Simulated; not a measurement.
# Se3O: one candidate structure, part 2 of 4

Aim: relax Se3O from this start, Na3As type (P6_3/mmc, No. 194), and see where it ends.

DFT PBE, scalar-relativistic, plane waves, PAW.

## Step 3: A loose first relaxation (candidate A)


Contents of input.yaml:

```yaml
crystal:
  lattice:
    - [5.0843127416, 0.0, 0.0]
    - [-2.5421563708, 4.4031439951, 0.0]
    - [0.0, 0.0, 8.8824199021]
  atoms:
    - { symbol: Se, position: [0.0, 0.0, 0.25], spin: -0.13 }
    - { symbol: Se, position: [0.0, 0.0, 0.75], spin: -0.13 }
    - { symbol: Se, position: [0.3333333333, 0.6666666667, 0.5833] }
    - { symbol: Se, position: [0.6666666667, 0.3333333333, 0.0833] }
    - { symbol: Se, position: [0.3333333333, 0.6666666667, 0.9167] }
    - { symbol: Se, position: [0.6666666667, 0.3333333333, 0.4167] }
    - { symbol: O, position: [0.3333333333, 0.6666666667, 0.25], spin: 0.99 }
    - { symbol: O, position: [0.6666666667, 0.3333333333, 0.75], spin: 0.99 }
basis:
  ecutwfc: 420
kpoints:
  mp_grid: { grid: [6, 6, 2] }
hamiltonian:
  xc: pbe
scf:
  occupations: { method: gaussian, width: 0.1 }
  lower_state_search: "off"
output:
  forces: true
  stress: true
  eigenvalues: true
  populations: true
magnetization:
  spin_polarized: true
relax:
  adjacent_minimum: "off"
  f_tol: 0.04
  max_steps: 70
  cell: { stress_tol: 0.4 }
```

The run is started by

```sh
$ dft run input.yaml --threads 1 --pin off --max-ram 2560MiB --backend cpu --events-out ev --progress --plain --runs-dir out
```

Log:

```text
Warning: RAYON_NUM_THREADS=1 ignored (pool sized by the plan → 1); use --threads N
Engine: dft, x86_64-unknown-linux-gnu
Pseudopotentials: kind: paw
Pseudopotential: Se, paw, valence charge 16, recommended cutoff 420 eV (normal), Se.paw
Pseudopotential: O, paw, valence charge 6, recommended cutoff 420 eV (normal), O.paw
Functional definition: PBE
  parameter kappa = 0.804
  parameter beta = 0.06672455060314922
  exchange = pbe_x(kappa = kappa, mu = beta*pi^2/3)
  correlation = pbe_c(beta = beta)
Crystal: 8 atoms, lattice volume = 198.850 Å³
Basis set: ecut = 420 eV, 3851 PW (Γ), exchange–correlation on 72×72×120 points (8 copies of the dense FFT grid, shifted against one another)
Bands: 67, of which v1, the nominal top of the filled ones, is band 54 counted from 1 (53 counted from 0)
Symmetry: 24 space group operations
Space group: P63/mmc (ITA 194), of the structure as read, at distance tolerance 5.8e-5 Å
Magnetic group: BNS 194.263 (UNI 1493), of the structure as read, at distance tolerance 5.8e-5 Å
k-points: 14 of 72
Non-local potential: Se, projectors of the file, l = 0: 2, l = 1: 2, l = 2: 3, l = 3: 1
Non-local potential: O, projectors of the file, l = 0: 2, l = 1: 2, l = 2: 1
PAW form: soft (Blöchl's): semilocal exchange-correlation on the pseudo side does not see the compensation charge
PAW one-centre angular grid: Se, 590 points (default); XC on 64 Gauss nodes
PAW one-centre angular grid: O, 110 points (default); XC on 64 Gauss nodes
Starting moments: Σ|m| = 2.24 μB on 4 of 8 sites
Initial wavefunctions: pseudopotential atomic-orbital guess
Functional: x = pbe(κ = 0.804, μ = 0.2195149727645171), c = pbe(β = 0.06672455060314922)
iter 1 solved again at ethr=2.20e-3 eV; its pass at ethr=3.10e-3 eV (dr2=2.37e0 eV) is discarded
SCF iter   1: F=—  HF=-33935.384151 eV  |F-HF|=—  |Δ(HF+E_count)|=         —  Δρ=2.22e-2 (↑1.60e-2 ↓2.22e-2)  dr2=2.37e0  dr2_m=1.14e-1  M=1.768 μB ∫|m|=2.628 μB  β_m=0.30  ethr=2.20e-3  ⟨swp⟩=1.2  Hψ=9007  notcnv=0
preconditioner: auto → Kerker (q_TF=auto, 2.464 Å⁻¹)  [metal: Δε(μ)=0.039 eV  Ē_g=9.301 eV  σ=0.100 eV  W_gap=0.21  n_scr=36 (ndim 8)  ℏωp=18.2 eV  f_vac=0.028  D(μ)=9.69/eV (n_scr^D=98)]
spin=Collinear: Kerker preconditioning applied to the charge; magnetization (m = ρ↑ − ρ↓) channel mixes plain (no charge-response kernel on spin).
SCF iter   2: F=—  HF=-33935.378712 eV  |F-HF|=—  |Δ(HF+E_count)|=   5.44e-3  Δρ=2.41e-2 (↑1.22e-2 ↓2.41e-2)  dr2=2.94e0  dr2_m=1.76e-1  M=1.055 μB ∫|m|=1.663 μB  β_m=0.30  ethr=2.20e-3  ⟨swp⟩=2.0  Hψ=2448  notcnv=0
SCF iter   3: F=—  HF=-33935.227489 eV  |F-HF|=—  |Δ(HF+E_count)|=   1.51e-1  Δρ=8.49e-3 (↑8.49e-3 ↓6.85e-3)  dr2=2.44e-1  dr2_m=1.59e-2  M=1.343 μB ∫|m|=2.073 μB  β_m=0.30  ethr=2.20e-3  ⟨swp⟩=1.9  Hψ=2287  notcnv=0  defer=7
SCF iter   4: F=—  HF=-33935.216205 eV  |F-HF|=—  |Δ(HF+E_count)|=   1.13e-2  Δρ=1.14e-2 (↑3.64e-3 ↓1.14e-2)  dr2=5.37e-1  dr2_m=3.81e-2  M=1.552 μB ∫|m|=2.396 μB  β_m=1.00  ethr=2.25e-4  ⟨swp⟩=2.0  Hψ=2413  notcnv=0  defer=51
SCF iter   5: F=—  HF=-33935.181838 eV  |F-HF|=—  |Δ(HF+E_count)|=   3.44e-2  Δρ=1.92e-3 (↑1.60e-3 ↓1.92e-3)  dr2=6.83e-3  dr2_m=3.88e-3  M=1.383 μB ∫|m|=2.343 μB  β_m=0.30  ethr=2.25e-4  ⟨swp⟩=2.0  Hψ=2177  notcnv=0  defer=51
SCF iter   6: F=—  HF=-33935.190832 eV  |F-HF|=—  |Δ(HF+E_count)|=   8.99e-3  Δρ=2.38e-3 (↑9.73e-4 ↓2.38e-3)  dr2=1.18e-2  dr2_m=4.04e-3  M=1.351 μB ∫|m|=2.323 μB  β_m=0.30  ethr=6.32e-6  ⟨swp⟩=1.0  Hψ=1961  notcnv=0  defer=97
SCF iter   7: F=—  HF=-33935.195033 eV  |F-HF|=—  |Δ(HF+E_count)|=   4.20e-3  Δρ=1.35e-3 (↑1.10e-3 ↓1.35e-3)  dr2=1.25e-2  dr2_m=7.44e-4  M=1.391 μB ∫|m|=2.396 μB  β_m=0.30  ethr=6.32e-6  ⟨swp⟩=2.0  Hψ=2175  notcnv=0  defer=97
SCF iter   8: F=—  HF=-33935.196526 eV  |F-HF|=—  |Δ(HF+E_count)|=   1.49e-3  Δρ=1.58e-3 (↑5.66e-4 ↓1.58e-3)  dr2=3.85e-3  dr2_m=1.86e-3  M=1.348 μB ∫|m|=2.344 μB  β_m=0.30  ethr=6.32e-6  ⟨swp⟩=1.6  Hψ=1873  notcnv=0  defer=105
SCF iter   9: F=—  HF=-33935.197535 eV  |F-HF|=—  |Δ(HF+E_count)|=   1.01e-3  Δρ=8.69e-4 (↑5.72e-4 ↓8.69e-4)  dr2=3.26e-4  dr2_m=9.19e-4  M=1.352 μB ∫|m|=2.357 μB  β_m=0.30  ethr=3.56e-6  ⟨swp⟩=1.0  Hψ=1786  notcnv=0  defer=116
Mixer restart at iter 9: flushing history
spin-set hold released at iteration 9 (site moments contracting): the magnetisation degrees of freedom join the quasi-Newton model from the next iteration; the mixer history was flushed
SCF iter  10: F=—  HF=-33935.198191 eV  |F-HF|=—  |Δ(HF+E_count)|=   6.55e-4  Δρ=7.58e-4 (↑4.89e-4 ↓7.58e-4)  dr2=2.34e-4  dr2_m=6.61e-4  M=1.353 μB ∫|m|=2.368 μB  β_m=0.65  ethr=3.02e-7  ⟨swp⟩=2.0  Hψ=2383  notcnv=0  defer=121
SCF iter  11: F=—  HF=-33935.199164 eV  |F-HF|=—  |Δ(HF+E_count)|=   9.73e-4  Δρ=1.20e-3 (↑3.22e-4 ↓1.20e-3)  dr2=2.78e-3  dr2_m=8.16e-4  M=1.332 μB ∫|m|=2.352 μB  β_m=0.43  ethr=2.16e-7  ⟨swp⟩=2.0  Hψ=2427  notcnv=0  defer=124  recentre
SCF iter  12: F=—  HF=-33935.199241 eV  |F-HF|=—  |Δ(HF+E_count)|=   7.73e-5  Δρ=7.14e-4 (↑2.94e-4 ↓7.14e-4)  dr2=1.66e-4  dr2_m=4.53e-4  M=1.340 μB ∫|m|=2.368 μB  β_m=0.28  ethr=2.16e-7  ⟨swp⟩=2.0  Hψ=2426  notcnv=0  defer=129
SCF iter  13: F=—  HF=-33935.199789 eV  |F-HF|=—  |Δ(HF+E_count)|=   5.48e-4  Δρ=4.52e-4 (↑2.57e-4 ↓4.52e-4)  dr2=8.29e-5  dr2_m=2.17e-4  M=1.335 μB ∫|m|=2.375 μB  β_m=0.62  ethr=1.53e-7  ⟨swp⟩=2.0  Hψ=2434  notcnv=0  defer=133
SCF iter  14: F=—  HF=-33935.200353 eV  |F-HF|=—  |Δ(HF+E_count)|=   5.65e-4  Δρ=1.92e-4 (↑8.46e-5 ↓1.92e-4)  dr2=1.35e-4  dr2_m=1.46e-5  M=1.321 μB ∫|m|=2.388 μB  β_m=0.81  ethr=7.68e-8  ⟨swp⟩=2.5  Hψ=2988  notcnv=0  defer=133
SCF iter  15: F=—  HF=-33935.200354 eV  |F-HF|=—  |Δ(HF+E_count)|=   1.28e-6  Δρ=9.41e-5 (↑2.68e-5 ↓9.41e-5)  dr2=3.67e-5  dr2_m=3.85e-6  M=1.321 μB ∫|m|=2.386 μB  β_m=0.91  ethr=7.68e-8  ⟨swp⟩=1.5  Hψ=1938  notcnv=0  defer=137
SCF iter  16: F=—  HF=-33935.200527 eV  |F-HF|=—  |Δ(HF+E_count)|=   1.73e-4  Δρ=2.24e-5 (↑1.13e-5 ↓2.24e-5)  dr2=1.63e-6  dr2_m=2.45e-7  M=1.320 μB ∫|m|=2.385 μB  β_m=0.85  ethr=3.40e-8  ⟨swp⟩=2.0  Hψ=2359  notcnv=0  defer=137
SCF iter  17: F=—  HF=-33935.200527 eV  |F-HF|=—  |Δ(HF+E_count)|=   1.70e-7  Δρ=1.16e-5 (↑5.80e-6 ↓1.16e-5)  dr2=2.87e-7  dr2_m=1.15e-7  M=1.320 μB ∫|m|=2.385 μB  β_m=0.92  ethr=1.51e-9  ⟨swp⟩=2.0  Hψ=3138  notcnv=0  defer=137
iter 18 did not close the SCF: its close was put off for a magnetic moment that had not settled (scf_convergence_deferred on its scf_iter line)
SCF iter  18: F=-33935.200527 eV  HF=-33935.200527 eV  |F-HF|=4.55e-9  |Δ(HF+E_count)|=   2.24e-7  Δρ=5.88e-6 (↑2.82e-6 ↓5.88e-6)  dr2=4.13e-8  dr2_m=2.18e-8  M=1.320 μB ∫|m|=2.385 μB  β_m=0.96  ethr=9.26e-11  ⟨swp⟩=7.6  Hψ=8537  notcnv=0
iter 19 did not close the SCF: its close was put off until two iterations running show no level that it waits for move by more than its bar (scf_convergence_deferred on its scf_iter line)
SCF iter  19: F=-33935.200527 eV  HF=-33935.200527 eV  |F-HF|=1.22e-9  |Δ(HF+E_count)|=   3.22e-8  Δρ=2.86e-6 (↑8.76e-7 ↓2.86e-6)  dr2=4.66e-9  dr2_m=4.40e-9  M=1.320 μB ∫|m|=2.385 μB  β_m=0.98  ethr=3.82e-11  ⟨swp⟩=1.9  Hψ=5566  notcnv=0
SCF iter  20: F=-33935.200527 eV  HF=-33935.200527 eV  |F-HF|=3.07e-9  |Δ(HF+E_count)|=   8.70e-9  Δρ=8.37e-7 (↑5.19e-7 ↓8.37e-7)  dr2=3.85e-9  dr2_m=2.61e-10  M=1.320 μB ∫|m|=2.385 μB  ethr=4.31e-12  ⟨swp⟩=1.0  Hψ=5262  notcnv=0
SCF 1 converged in 20 iterations: F = -33935.200527 eV  dr2 = 3.85e-9
relax step   1: F+E_penalty+E_count = -33935.20052742 eV  Δ(F+E_penalty+E_count) = +0.000e0 eV  max|allowed force component| = 6.027e-1 eV/Å  Δτ_max = 0.0000 Å  P = -12.899 GPa  Ω = 198.850 Å³  (20 SCF iters, dr2 threshold 1.00e-7 eV, accepted)
[... from here on, the SCF cycles and remarks between the steps are left out ...]
relax step   2: F+E_penalty+E_count = -33937.47125204 eV  Δ(F+E_penalty+E_count) = -2.271e0 eV  max|allowed force component| = 6.140e-1 eV/Å  Δτ_max = 0.0393 Å  P = -11.971 GPa  Ω = 171.810 Å³  energy of the carried Pulay correction = +2.423e-2 eV  (12 SCF iters, dr2 threshold 8.00e-7 eV, accepted)
relax step   3: F+E_penalty+E_count = -33939.07672856 eV  Δ(F+E_penalty+E_count) = -1.605e0 eV  max|allowed force component| = 2.467e-1 eV/Å  Δτ_max = 0.0710 Å  P = -6.479 GPa  Ω = 148.675 Å³  energy of the carried Pulay correction = +4.798e-2 eV  (13 SCF iters, dr2 threshold 8.00e-7 eV, accepted)
relax step   4: F+E_penalty+E_count = -33939.42553025 eV  Δ(F+E_penalty+E_count) = -3.488e-1 eV  max|allowed force component| = 5.503e-1 eV/Å  Δτ_max = 0.0443 Å  P = +2.977 GPa  Ω = 132.700 Å³  energy of the carried Pulay correction = +6.631e-2 eV  (11 SCF iters, dr2 threshold 8.00e-7 eV, accepted)
relax step   5: F+E_penalty+E_count = -33939.50855754 eV  Δ(F+E_penalty+E_count) = -8.303e-2 eV  max|allowed force component| = 1.500e-1 eV/Å  Δτ_max = 0.0562 Å  P = -0.454 GPa  Ω = 135.198 Å³  energy of the carried Pulay correction = +6.333e-2 eV  (10 SCF iters, dr2 threshold 8.00e-7 eV, accepted)
relax step   6: F+E_penalty+E_count = -33939.53323482 eV  Δ(F+E_penalty+E_count) = -2.468e-2 eV  max|allowed force component| = 9.431e-2 eV/Å  Δτ_max = 0.0402 Å  P = -0.077 GPa  Ω = 133.424 Å³  energy of the carried Pulay correction = +6.544e-2 eV  (10 SCF iters, dr2 threshold 8.00e-7 eV, accepted)
relax step   7: F+E_penalty+E_count = -33939.55396672 eV  Δ(F+E_penalty+E_count) = -2.073e-2 eV  max|allowed force component| = 1.460e-1 eV/Å  Δτ_max = 0.0545 Å  P = +0.447 GPa  Ω = 131.649 Å³  energy of the carried Pulay correction = +6.758e-2 eV  (10 SCF iters, dr2 threshold 5.56e-7 eV, accepted)
relax step   8: F+E_penalty+E_count = -33939.61439388 eV  Δ(F+E_penalty+E_count) = -6.043e-2 eV  max|allowed force component| = 3.414e-1 eV/Å  Δτ_max = 0.0664 Å  P = +1.388 GPa  Ω = 130.075 Å³  energy of the carried Pulay correction = +6.949e-2 eV  (11 SCF iters, dr2 threshold 8.00e-7 eV, accepted)
relax step   9: F+E_penalty+E_count = -33939.70232304 eV  Δ(F+E_penalty+E_count) = -8.793e-2 eV  max|allowed force component| = 8.597e-2 eV/Å  Δτ_max = 0.1439 Å  P = +4.482 GPa  Ω = 127.064 Å³  energy of the carried Pulay correction = +7.320e-2 eV  (12 SCF iters, dr2 threshold 8.00e-7 eV, accepted)
relax step  10: F+E_penalty+E_count = -33939.82544595 eV  Δ(F+E_penalty+E_count) = -1.231e-1 eV  max|allowed force component| = 6.028e-4 eV/Å  Δτ_max = 0.0177 Å  P = +1.535 GPa  Ω = 130.943 Å³  energy of the carried Pulay correction = +6.843e-2 eV  (11 SCF iters, dr2 threshold 8.00e-7 eV, accepted)
relax step  11: F+E_penalty+E_count = -33940.15679637 eV  Δ(F+E_penalty+E_count) = -3.314e-1 eV  max|allowed force component| = 7.128e-2 eV/Å  Δτ_max = 0.0051 Å  P = -0.174 GPa  Ω = 134.707 Å³  energy of the carried Pulay correction = +6.391e-2 eV  (13 SCF iters, dr2 threshold 8.00e-7 eV, accepted)
relax step  12: F+E_penalty+E_count = -33940.56445790 eV  Δ(F+E_penalty+E_count) = -4.077e-1 eV  max|allowed force component| = 7.012e-2 eV/Å  Δτ_max = 0.0143 Å  P = -0.523 GPa  Ω = 136.565 Å³  energy of the carried Pulay correction = +6.171e-2 eV  (12 SCF iters, dr2 threshold 8.00e-7 eV, accepted)
relax step  13: F+E_penalty+E_count = -33940.90700729 eV  Δ(F+E_penalty+E_count) = -3.425e-1 eV  max|allowed force component| = 4.812e-2 eV/Å  Δτ_max = 0.0229 Å  P = +0.556 GPa  Ω = 136.075 Å³  energy of the carried Pulay correction = +6.229e-2 eV  (10 SCF iters, dr2 threshold 8.00e-7 eV, accepted)
relax step  14: F+E_penalty+E_count = -33941.05469943 eV  Δ(F+E_penalty+E_count) = -1.477e-1 eV  max|allowed force component| = 1.087e-1 eV/Å  Δτ_max = 0.0186 Å  P = +0.354 GPa  Ω = 137.543 Å³  energy of the carried Pulay correction = +6.057e-2 eV  (11 SCF iters, dr2 threshold 8.00e-7 eV, accepted)
relax step  15: F+E_penalty+E_count = -33941.07783760 eV  Δ(F+E_penalty+E_count) = -2.314e-2 eV  max|allowed force component| = 1.461e-1 eV/Å  Δτ_max = 0.0318 Å  P = -0.390 GPa  Ω = 140.762 Å³  energy of the carried Pulay correction = +5.684e-2 eV  (8 SCF iters, dr2 threshold 8.00e-7 eV, accepted)
relax step  16: F+E_penalty+E_count = -33941.08664436 eV  Δ(F+E_penalty+E_count) = -8.807e-3 eV  max|allowed force component| = 5.254e-3 eV/Å  Δτ_max = 0.0169 Å  P = -0.097 GPa  Ω = 139.672 Å³  energy of the carried Pulay correction = +5.810e-2 eV  (8 SCF iters, dr2 threshold 8.00e-7 eV, accepted)
relax step  17: F+E_penalty+E_count = -33941.14987000 eV  Δ(F+E_penalty+E_count) = -6.323e-2 eV  max|allowed force component| = 8.415e-3 eV/Å  Δτ_max = 0.0000 Å  P = +0.371 GPa  Ω = 139.672 Å³  stress off target by 1.54e0 GPa  SCF on the basis re-selected at this cell (its energy is not comparable with the rows above)  (7 SCF iters)
relax step  18: F+E_penalty+E_count = -33941.17058901 eV  Δ(F+E_penalty+E_count) = -2.072e-2 eV  max|allowed force component| = 1.467e-2 eV/Å  Δτ_max = 0.0030 Å  P = +0.225 GPa  Ω = 141.131 Å³  energy of the carried Pulay correction = -2.697e-3 eV  (8 SCF iters, dr2 threshold 8.00e-7 eV, accepted)
relax step  19: F+E_penalty+E_count = -33941.17059234 eV  Δ(F+E_penalty+E_count) = -3.329e-6 eV  max|allowed force component| = 5.120e-3 eV/Å  Δτ_max = 0.0032 Å  P = -0.164 GPa  Ω = 142.185 Å³  energy of the carried Pulay correction = -4.215e-3 eV  (7 SCF iters, dr2 threshold 5.16e-7 eV, accepted)
relax step  20: F+E_penalty+E_count = -33941.17692737 eV  Δ(F+E_penalty+E_count) = -6.335e-3 eV  max|allowed force component| = 5.331e-3 eV/Å  Δτ_max = 0.0000 Å  P = -0.101 GPa  Ω = 142.185 Å³  stress off target by 1.72e-1 GPa  SCF on the basis re-selected at this cell (its energy is not comparable with the rows above)  (7 SCF iters)
basis re-selected at this cell: Δ(F+E_penalty+E_count) = -6.335e-3 eV, ΔP = +0.063 GPa vs the last step (what re-selecting the basis moved, of the pressure what is left beyond the Pulay correction that the steps carried, after the strain that the cell walked since its last selection, with what the two solves' SCF thresholds leave and, on support functions, any second-order correction that the steps lacked; it is no measure of the basis error at this ecutwfc). The dense FFT grid was sized anew with the basis: this SCF ran on 27×27×75 points, the steps before it on 27×27×72, so part of this shift can come from that change (see relax.cell in the input reference). This SCF's stress stands 1.72e-1 GPa from its target on what of the cell is left free (relax.cell.stress_tol is 4.00e-1 GPa) and its largest allowed force component is 5.33e-3 eV/Å (relax.f_tol is 4.00e-2 eV/Å): within both
SCF converged after 7 iterations
Magnetization: -0.0000 μB (54.0000 up, 54.0000 down)
Absolute magnetization: 0.0000 μB (∫|ρ↑−ρ↓|, with the PAW one-centre terms)
Spin contamination: 0.0000 ħ² per cell (⟨S²⟩ above its minimum at these occupations)
Per-site moments (μB) at R_I (Å): [(6.6799310319735445e-9, 0.9283145124686117), (6.679931207706891e-9, 0.9283145124686115), (-2.7356307778212717e-8, 1.101425045653785), (-2.7356307556218103e-8, 1.1014250456537849), (-2.735630770738926e-8, 1.1014250456537849), (-2.7356307556239736e-8, 1.101425045653785), (-1.8902822462300508e-7, 0.9283145124686117), (-1.8902822454114448e-7, 0.9283145124686115)]
Free energy (F): -33941.176927 eV
Harris-Foulkes:  -33941.176927 eV  (|F-HF|=8.95e-10)
Internal energy: -33941.155170 eV  (E = F + TS)
E sigma→0 (E₀):  -33941.166049 eV
Entropy (-TS):   -0.021757 eV (-2.720 meV/atom)
Fermi energy:    10.321026 eV
--- Per-component energies (eV) ---
  E_band       = -2164.505768
  E_kinetic    = 1039.679013
  E_local      = -13475.353318  (includes V_loc(G=0)·N_el)
  E_nonlocal   = -3463.580929
  E_hartree    = 6637.480738
  E_xc         = -765.593911
  E_vxc        = -767.942316  (∫ρ·V_xc dr)
  E_paw        = -11789.866863  (= ΣΔE_a)
  E_vpaw       = 1227.728449  (= ΣTr[D̂ρ^β])
  E_aug_tail   = 0.001067  (compensation charges beyond the density's cutoff)
  E_ewald      = -12123.920968
  E_smearing   = -0.021757  (= −TS)
  E_closure    = -0.000000  (closes the sum)
  Σ components = -33941.176927   (vs F -33941.176927, Δ=0.00e0)
--- Forces (eV/Å), atoms counted from 1 ---
  atom   1  Se    -0.00000000     0.00000000     0.00000000
  atom   2  Se    -0.00000000    -0.00000000     0.00000000
  atom   3  Se     0.00000000     0.00000000    -0.00533074
  atom   4  Se     0.00000000    -0.00000000    -0.00533074
  atom   5  Se     0.00000000     0.00000000     0.00533074
  atom   6  Se    -0.00000000    -0.00000000     0.00533074
  atom   7  O      0.00000000    -0.00000000     0.00000000
  atom   8  O      0.00000000     0.00000000     0.00000000
  max |Σ_I F_I| component: 2.31e-17 eV/Å
--- Stress (GPa, compression-positive) ---
       -0.172062       0.000000       0.000000
        0.000000      -0.172062       0.000000
        0.000000       0.000000       0.041288
  P = ⅓ Tr σ = -0.1009 GPa (-1.009 kbar)
--- Band table (eV; the first three rows and the last of 28) ---
  k-point 0 ↑: bands = ["-38.9316", "-38.9316", "-38.9316", "-38.9316", "-38.7954", "-38.7954", "-38.7954", "-38.7954", "-38.7480", "-38.7480", "-38.5483", "-38.5483", "-38.5482", "-38.5482", "-38.5399", "-38.5399", "-38.5399", "-38.5399", "-38.5276", "-38.5275", "-38.5248", "-38.5248", "-38.5248", "-38.5248", "-38.5169", "-38.5167", "-38.5106", "-38.5106", "-38.5105", "-38.5105", "-8.3577", "-8.2465", "-5.3851", "-5.1096", "-2.3419", "-1.4569", "-1.3021", "0.1420", "5.5494", "5.6764", "5.6764", "5.6765", "5.6765", "5.9750", "6.9054", "6.9054", "7.2036", "7.2036", "7.8485", "8.7086", "8.7086", "9.0697", "9.3332", "9.9983", "9.9983", "10.1080", "10.6415", "10.8259", "10.8259", "11.5482", "12.3090", "12.3090", "15.4390", "16.7303", "17.8103", "17.8103", "18.3573"]
[... 3 lines left out ...]
--- Relaxed structure (18 steps of the walk, 18 accepted, 2 SCFs on fresh bases) ---
  F+E_penalty+E_count = -33941.17692737 eV   max|allowed force component| = 5.331e-3 eV/Å   (the final SCF, on the basis selected at the relaxed cell)
  cell:  # Å, volume = 142.1849 Å³
    - [3.8979100630282844, 1.0912903692634482e-33, 0.0]
    - [-1.9489550315141422, 3.375689136249498, 0.0]
    - [0.0, 0.0, 10.805859250911945]
  atoms:
    - { symbol: Se, position: [-1.5970023096959674e-32, -2.5602865978285347e-32, 0.25] }
    - { symbol: Se, position: [1.344361374706707e-32, 2.705630577453631e-32, 0.75] }
    - { symbol: Se, position: [0.3333333333333333, 0.6666666666666666, 0.5664918857463105] }
    - { symbol: Se, position: [0.6666666666666666, 0.3333333333333333, 0.06649188574631014] }
    - { symbol: Se, position: [0.3333333333333333, 0.6666666666666666, 0.9335081142536896] }
    - { symbol: Se, position: [0.6666666666666666, 0.3333333333333333, 0.4335081142536899] }
    - { symbol: O, position: [0.3333333333333333, 0.6666666666666666, 0.25] }
    - { symbol: O, position: [0.6666666666666666, 0.3333333333333333, 0.75] }
--- Löwdin populations: 8 sites ---
  site symbol       q [e]    m [muB]
     0     Se     15.4927     0.0000
     1     Se     15.4927     0.0000
     2     Se     15.8180    -0.0000
     3     Se     15.8180    -0.0000
     4     Se     15.8180    -0.0000
     5     Se     15.8180    -0.0000
     6      O      6.6770    -0.0000
     7      O      6.6770    -0.0000
  spilling = 0.003601 (of n_electrons = 108.000000)
```

It took 5.4 min on 1 thread of Intel Xeon 6975P-C (Granite Rapids), shared host; peak memory 0.7 GiB.

Relaxation path:

| step | energy from step 1 (eV/cell) | largest force component (eV/Å) | pressure (GPa) | volume (Å³) |
| --- | --- | --- | --- | --- |
| 1 | 0.0000 | 0.6027 | -12.90 | 198.85 |
| 2 | -2.2707 | 0.6140 | -11.97 | 171.81 |
| 3 | -3.8762 | 0.2467 | -6.48 | 148.67 |
| 4 | -4.2250 | 0.5503 | 2.98 | 132.70 |
| 5 | -4.3080 | 0.1500 | -0.45 | 135.20 |
| 6 | -4.3327 | 0.0943 | -0.08 | 133.42 |
| 7 | -4.3534 | 0.1460 | 0.45 | 131.65 |
| 8 | -4.4139 | 0.3414 | 1.39 | 130.08 |
| 9 | -4.5018 | 0.0860 | 4.48 | 127.06 |
| 10 | -4.6249 | 0.0006 | 1.53 | 130.94 |
| 11 | -4.9563 | 0.0713 | -0.17 | 134.71 |
| 12 | -5.3639 | 0.0701 | -0.52 | 136.57 |
| 13 | -5.7065 | 0.0481 | 0.56 | 136.07 |
| 14 | -5.8542 | 0.1087 | 0.35 | 137.54 |
| 15 | -5.8773 | 0.1461 | -0.39 | 140.76 |
| 16 | -5.8861 | 0.0053 | -0.10 | 139.67 |
| 17 | -5.9493 | 0.0084 | 0.37 | 139.67 |
| 18 | -5.9701 | 0.0147 | 0.23 | 141.13 |
| 19 | -5.9701 | 0.0051 | -0.16 | 142.18 |
| 20 | -5.9764 | 0.0053 | -0.10 | 142.18 |

Step 1 is the start. Steps 17, 20 each repeat the geometry before them on a plane-wave basis chosen anew, so the energy can jump there without any move.

|  | before | after | change |
| --- | --- | --- | --- |
| a (Å) | 5.084 | 3.898 | -23.3 % |
| b (Å) | 5.084 | 3.898 | -23.3 % |
| c (Å) | 8.882 | 10.806 | +21.7 % |
| volume (Å³/atom) | 24.86 | 17.77 | -28.5 % |
| shortest distance (Å) | 2.935 | 2.250 | -23.3 % |
| space group (0.01 Å) | P6_3/mmc | P6_3/mmc | same |

Forces and stress were held to the start's 24 operations: a distortion of lower symmetry was not tested.

Site by site:

```tsv
atom	Löwdin electrons
Se1	15.49
Se2	15.49
Se3	15.82
Se4	15.82
Se5	15.82
Se6	15.82
O7	6.68
O8	6.68
```

The Löwdin counts miss 0.39 of the 108 electrons, which the atomic orbitals do not span, so they are no charges.

(Part 2 of 4 ends here.)
